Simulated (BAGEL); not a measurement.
# BSiN2H5 (SMILES N[SiH]1BN1): a chain of runs

Wanted: the energy (HF/def2-SVP), then the energy (NEVPT2(2,2)/def2-SVP) of BSiN2H5. 

Program for the calculation: BAGEL 1.2.2.

2 further runs of the same task are left out: 2 set aside as unsound or not needed.

**1. Starting point**

BSiN2H5 has 9 atoms, charge 0, and is taken as a singlet. As SMILES, `N[SiH]1BN1`. The N1–Si2 distance was set to 2.298 Å, away from the relaxed value.

Bond lengths: Si2–B3 1.914 Å, Si2–N4 1.755 Å, B3–N4 1.389 Å, N1–H5 1.006 Å, N1–H6 1.005 Å, Si2–H7 1.482 Å, B3–H8 1.190 Å, N4–H9 1.011 Å. Angles: Si2–B3–N4 61.8°, B3–Si2–N4 44.2°, Si2–N4–B3 74.0°, Si2–B3–H8 163.8°, N4–B3–H8 134.4°, B3–Si2–H7 127.1°, N4–Si2–H7 113.4°, Si2–N4–H9 150.8°, B3–N4–H9 135.2°, H5–N1–H6 112.9°. A long bond or contact: N1–Si2 2.298 Å.

**2. A single-point energy at HF/def2-SVP (density fitting with svp-jkfit) (run 1)**

File input.json:

```json
{ "bagel": [

{
  "title": "molecule",
  "basis": "svp",
  "df_basis": "svp-jkfit",
  "angstrom": true,
  "geometry": [
    { "atom": "N", "xyz": [   -0.951648,    2.082515,    0.108894 ] },
    { "atom": "Si", "xyz": [    0.258900,    0.175500,    0.530500 ] },
    { "atom": "B", "xyz": [   -0.233900,   -1.625800,    0.110200 ] },
    { "atom": "N", "xyz": [    0.650500,   -0.971600,   -0.738400 ] },
    { "atom": "H", "xyz": [   -0.535148,    2.997715,    0.103594 ] },
    { "atom": "H", "xyz": [   -1.875648,    2.071715,   -0.286606 ] },
    { "atom": "H", "xyz": [    1.441200,    0.620900,    1.305200 ] },
    { "atom": "H", "xyz": [   -0.741300,   -2.702400,    0.114400 ] },
    { "atom": "H", "xyz": [    1.134000,   -1.211600,   -1.592900 ] }
  ]
},
{
  "title": "hf"
},
{
  "title": "print",
  "file": "orbitals.molden",
  "orbitals": true
}

]}
```

Started as:

```console
$ BAGEL_NUM_THREADS=1 BAGEL input.json > input.out
```

What it wrote:

```text
* using 1 threads per process

  ===============================================================
  ===============================================================

  *** Geometry ***

  { "atom" : "N", "xyz" : [     -1.798354,      3.935383,      0.205780 ] },
  { "atom" : "Si", "xyz" : [      0.489250,      0.331647,      1.002500 ] },
  { "atom" : "B", "xyz" : [     -0.442007,     -3.072317,      0.208248 ] },
  { "atom" : "N", "xyz" : [      1.229267,     -1.836058,     -1.395374 ] },
  { "atom" : "H", "xyz" : [     -1.011283,      5.664860,      0.195764 ] },
  { "atom" : "H", "xyz" : [     -3.544461,      3.914974,     -0.541607 ] },
  { "atom" : "H", "xyz" : [      2.723473,      1.173331,      2.466471 ] },
  { "atom" : "H", "xyz" : [     -1.400854,     -5.106796,      0.216185 ] },
  { "atom" : "H", "xyz" : [      2.142949,     -2.289592,     -3.010145 ] },

  Number of auxiliary basis functions:      447

  Since a DF basis is specified, we compute 2- and 3-index integrals:
    o Being stored without compression. Storage requirement is 0.026 GB

  Number of basis functions:       85
  Number of electrons      :       38

    * METHOD: MOLECULE                             0.20

  *** RHF ***

  === Nuclear Repulsion ===
   137.7959943149

      * DIIS with orbital gradients will be used.

  === RHF iteration (svp) ===
      0       -424.86972664          0.02346874           0.05
      1       -425.04855001          0.01629535           0.05
      2       -425.16554434          0.00160045           0.05
      3       -425.16793832          0.00042927           0.05
      4       -425.16810316          0.00012565           0.05
      5       -425.16813593          0.00005462           0.05
      6       -425.16814065          0.00002997           0.05
      7       -425.16814165          0.00000660           0.05
      8       -425.16814172          0.00000304           0.05
      9       -425.16814173          0.00000114           0.05
     10       -425.16814173          0.00000043           0.05
     11       -425.16814173          0.00000021           0.05
     12       -425.16814173          0.00000011           0.05
     13       -425.16814173          0.00000006           0.05
     14       -425.16814173          0.00000002           0.05
     15       -425.16814173          0.00000001           0.05
     16       -425.16814173          0.00000000           0.05
    * SCF iteration converged.

    * Permanent dipole moment:
           (   -0.570387,     0.494906,     0.405189) a.u.

    * METHOD: HF                                   1.00

    * METHOD: PRINT                                0.03

  ===============================================================
```

It took 1.6 s on 1 thread of AMD EPYC 7R43 (Zen 3), shared host; peak memory 0.15 GiB.

**3. A single-point energy at NEVPT2(2,2)/def2-SVP (density fitting with svp-jkfit) (run 2)**

File calc.json:

```json
{ "bagel": [

{
  "title": "molecule",
  "basis": "svp",
  "df_basis": "svp-jkfit",
  "angstrom": true,
  "geometry": [
    { "atom": "N", "xyz": [      -0.951648,       2.082515,       0.108894 ] },
    { "atom": "Si", "xyz": [       0.258900,       0.175500,       0.530500 ] },
    { "atom": "B", "xyz": [      -0.233900,      -1.625800,       0.110200 ] },
    { "atom": "N", "xyz": [       0.650500,      -0.971600,      -0.738400 ] },
    { "atom": "H", "xyz": [      -0.535148,       2.997715,       0.103594 ] },
    { "atom": "H", "xyz": [      -1.875648,       2.071715,      -0.286606 ] },
    { "atom": "H", "xyz": [       1.441200,       0.620900,       1.305200 ] },
    { "atom": "H", "xyz": [      -0.741300,      -2.702400,       0.114400 ] },
    { "atom": "H", "xyz": [       1.134000,      -1.211600,      -1.592900 ] }
  ]
},

{
  "title": "hf"
},

{
  "title": "nevpt2",
  "nstate": 1,
  "nact": 2,
  "nclosed": 18,
  "active": [17, 20],
  "maxiter": 200,
  "natocc": true,
  "ncore": 8
},

{
  "title": "print",
  "file": "orbitals.molden",
  "orbitals": true
}

]}
```

Started as:

```console
$ BAGEL_NUM_THREADS=1 BAGEL calc.json > calc.out
```

What it wrote:

```text
* using 1 threads per process

  ===============================================================
  ===============================================================

  *** Geometry ***

  { "atom" : "N", "xyz" : [     -1.798354,      3.935383,      0.205780 ] },
  { "atom" : "Si", "xyz" : [      0.489250,      0.331647,      1.002500 ] },
  { "atom" : "B", "xyz" : [     -0.442007,     -3.072317,      0.208248 ] },
  { "atom" : "N", "xyz" : [      1.229267,     -1.836058,     -1.395374 ] },
  { "atom" : "H", "xyz" : [     -1.011283,      5.664860,      0.195764 ] },
  { "atom" : "H", "xyz" : [     -3.544461,      3.914974,     -0.541607 ] },
  { "atom" : "H", "xyz" : [      2.723473,      1.173331,      2.466471 ] },
  { "atom" : "H", "xyz" : [     -1.400854,     -5.106796,      0.216185 ] },
  { "atom" : "H", "xyz" : [      2.142949,     -2.289592,     -3.010145 ] },

  Number of auxiliary basis functions:      447

  Since a DF basis is specified, we compute 2- and 3-index integrals:
    o Being stored without compression. Storage requirement is 0.026 GB

  Number of basis functions:       85
  Number of electrons      :       38

    * METHOD: MOLECULE                             0.20

  *** RHF ***

  === Nuclear Repulsion ===
   137.7959943149

      * DIIS with orbital gradients will be used.

  === RHF iteration (svp) ===
      0       -424.86972664          0.02346874           0.05
      1       -425.04855001          0.01629535           0.05
      2       -425.16554434          0.00160045           0.05
      3       -425.16793832          0.00042927           0.05
      4       -425.16810316          0.00012565           0.05
      5       -425.16813593          0.00005462           0.05
      6       -425.16814065          0.00002997           0.05
      7       -425.16814165          0.00000660           0.05
      8       -425.16814172          0.00000304           0.05
      9       -425.16814173          0.00000114           0.08
     10       -425.16814173          0.00000043           0.05
     11       -425.16814173          0.00000021           0.05
     12       -425.16814173          0.00000011           0.05
     13       -425.16814173          0.00000006           0.05
     14       -425.16814173          0.00000002           0.05
     15       -425.16814173          0.00000001           0.05
     16       -425.16814173          0.00000000           0.05
    * SCF iteration converged.

    * Permanent dipole moment:
           (   -0.570387,     0.494906,     0.405189) a.u.

    * METHOD: HF                                   1.05

    * freezing 8 orbitals
  ---------------------------
      CASSCF calculation
  ---------------------------

    ==== Active orbitals : =====
         Orbital 17
         Orbital 20
    ============================

    * nstate   :      1
    * nclosed  :     18
    * nact     :      2
    * nvirt    :     65
  === CASSCF iteration (svp) ===

    * Using the second-order algorithm

      0  0      -425.16971006     3.62e-04      0.02

      1  0      -425.17483751     7.07e-04      0.35

      2  0      -425.17428355     1.05e-03      0.42

      3  0      -425.17856924     4.74e-04      0.28

      4  0      -425.17751848     1.24e-03      0.30

      5  0      -425.18379549     5.21e-04      0.26

      6  0      -425.18511366     3.90e-04      0.29

      7  0      -425.18550822     2.41e-04      0.27

      8  0      -425.18557309     1.82e-04      0.29

      9  0      -425.18559258     1.23e-04      0.30

     10  0      -425.18559879     7.72e-05      0.31

     11  0      -425.18560081     4.64e-05      0.31

     12  0      -425.18560147     2.73e-05      0.31

     13  0      -425.18560169     1.58e-05      0.31

     14  0      -425.18560176     9.11e-06      0.31

     15  0      -425.18560178     5.23e-06      0.32

     16  0      -425.18560179     3.00e-06      0.31

     17  0      -425.18560179     1.72e-06      0.32

     18  0      -425.18560179     9.83e-07      0.33

     19  0      -425.18560179     5.63e-07      0.33

     20  0      -425.18560179     3.22e-07      0.32

     21  0      -425.18560179     1.84e-07      0.31

     22  0      -425.18560179     1.05e-07      0.27

     23  0      -425.18560179     6.03e-08      0.25

     24  0      -425.18560179     3.45e-08      0.23

     25  0      -425.18560179     1.98e-08      0.24

     26  0      -425.18560179     1.13e-08      0.22

     27  0      -425.18560179     6.48e-09      0.21

    * Second-order optimization converged. *

     guess   0:   closed 1.                   open ..

  === FCI iteration ===

      0  0      -425.16751118     7.02e-02      0.00
      1  0      -425.18555986     2.65e-03      0.00
      2  0 *    -425.18560179     6.97e-16      0.00

     * ci vector, state   0, <S^2> = 0.0000
       2.     0.9917891422
       .2    -0.1278839220

  === DF-NEVPT2 calculation ===

    * 3-index integral transformation done
    * assembly done

      NEVPT2 correlation energy:   -0.5014086725      0.14

          (+0)     -0.3946291774
          (+0)'    -0.0415885059
          (+1)     -0.0098058153
          (+1)'    -0.0000000000
          (+2)     -0.0006408852
          (-1)     -0.0490029927
          (-1)'     0.0000000000
          (-2)     -0.0057412961

      NEVPT2 total energy:       -425.6870104673

    * METHOD: NEVPT2                               8.34

    * METHOD: PRINT                                0.03

  ===============================================================
```

It took 10 s on 1 thread of AMD EPYC 7R43 (Zen 3), shared host; peak memory 0.15 GiB.

**4. Summary of results**

| quantity | value |
| --- | --- |
| run 1, HF/def2-SVP: total energy | -425.16814 Eh |
| run 1, HF/def2-SVP: dipole moment | 2.18 D |
| run 1, HF/def2-SVP: HOMO energy | -9.32 eV |
| run 1, HF/def2-SVP: LUMO energy | 3.00 eV |
| run 1, HF/def2-SVP: HOMO–LUMO gap | 12.32 eV |
| run 2, NEVPT2(2,2)/def2-SVP: total energy | -425.68701 Eh |
